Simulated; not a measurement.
# AcCu2Ge2 (ThCr2Si2 type): zero-pressure volume and bulk modulus with PBE + D3(BJ)-ATM

An exercise on one series of results from a longer session: the logs are not shown, and one member is left open.

Method: DFT PBE + D3(BJ)-ATM, scalar-relativistic, plane waves, PAW.

9 further runs of the same task are left out: 9 set aside as unsound or not needed.

### The structure to begin with

It takes space group I4/mmm (No. 139, tetragonal). The conventional cell has a = 4.358 Å, b = 4.358 Å, c = 10.278 Å, α = 90.00°, β = 90.00°, γ = 90.00°. Ac (site symmetry 4/mmm) is surrounded by 10 Ge at 3.35 to 3.81 Å and 8 Cu at 3.37 Å. Around Cu (site symmetry -4m2) lie 4 Ge at 2.51 Å. Ge (site symmetry 4mm) has 4 Cu at 2.51 Å and 1 Ge at 2.65 Å as nearest neighbours.

As a file:

```
Ac Cu Ge
1.0
    -2.17893    2.17893    5.13899
     2.17893   -2.17893    5.13899
     2.17893    2.17893   -5.13899
Ac Cu Ge
1 2 2
Direct
  0.00000 0.00000 0.00000
  0.75000 0.25000 0.50000
  0.25000 0.75000 0.50000
  0.37116 0.37116 0.00000
  0.62884 0.62884 0.00000
```

An earlier run at PBE left this cell at 19.519 Å³/atom and 0.00 GPa (8×8×8 mesh), a metal on this mesh.

Set-up of the first run:

The input, input.yaml:

```yaml
crystal:
  lattice:
    - [-2.1789308629, 2.1789308629, 5.1389887247]
    - [2.1789308629, -2.1789308629, 5.1389887247]
    - [2.1789308629, 2.1789308629, -5.1389887247]
  atoms:
    - { symbol: Ac, position: [0.0, 0.0, 0.0] }
    - { symbol: Cu, position: [0.75, 0.25, 0.5] }
    - { symbol: Cu, position: [0.25, 0.75, 0.5] }
    - { symbol: Ge, position: [0.3711609042, 0.3711609042, 0.0] }
    - { symbol: Ge, position: [0.6288390958, 0.6288390958, 0.0] }
basis:
  ecutwfc: 600
  ecutrho_ratio: 5
kpoints:
  mp_grid: { grid: [8, 8, 8] }
hamiltonian:
  xc: pbe
  dispersion: d3bjatm
scf:
  occupations: { method: gaussian, width: 0.05 }
output:
  forces: true
  stress: true
  eigenvalues: true
relax:
  f_tol: 0.02
  max_steps: 40
  cell: { stress_tol: 0.2, fix: [volume] }
```

Started as:

```sh
$ dft run input.yaml --threads 4 --pin off --max-ram 8192MiB --backend cpu --events-out ev --progress --plain --runs-dir out
```

Steps of the session up to this table: At the given cell; Stepping to 18.933 Å³/atom; Stepping to 18.559 Å³/atom; Volume × 1.02 of the new zero; Volume × 1.04 of the new zero; Volume × 1.06 of the new zero; Volume × 1.08 of the new zero.

One of the session's tables, all rows but one given; the rest of the session is left out.

It belongs to the step «Energy and pressure against volume». 

| volume (Å³/atom) | energy (meV/atom) | pressure (GPa) |
| --- | --- | --- |
| 18.559 | 0.00 | -0.06 |
| 18.930 | 2.36 | -1.94 |
| 19.301 | 8.74 | -3.59 |
| 19.672 | ? | ? |
| 20.043 | 32.20 | -6.44 |

Estimate the missing values for volume (Å³/atom) = 19.672.

Worked estimate for «energy (meV/atom)». A straight line through the neighbours (19.301, 8.74) and (20.043, 32.20) gives 8.74 + (32.20 − 8.74) × (19.672 − 19.301) / (20.043 − 19.301) = 20.47; a parabola fitted to 3 rows on both sides gives 18.69.

The run gave: energy (meV/atom): 18.82; pressure (GPa): -5.10. In «energy (meV/atom)» the line misses by +1.65 and the parabola by -0.13.

Cost: 8 of the runs behind this (inputs of 5 atoms) needed 10 to 20 s of wall time each (median 14 s), on 4 threads of Intel Xeon 6975P-C (Granite Rapids). Among them: PBE fixed-volume relaxation, 10 s. The hosts were shared with other jobs. The program was a development build.
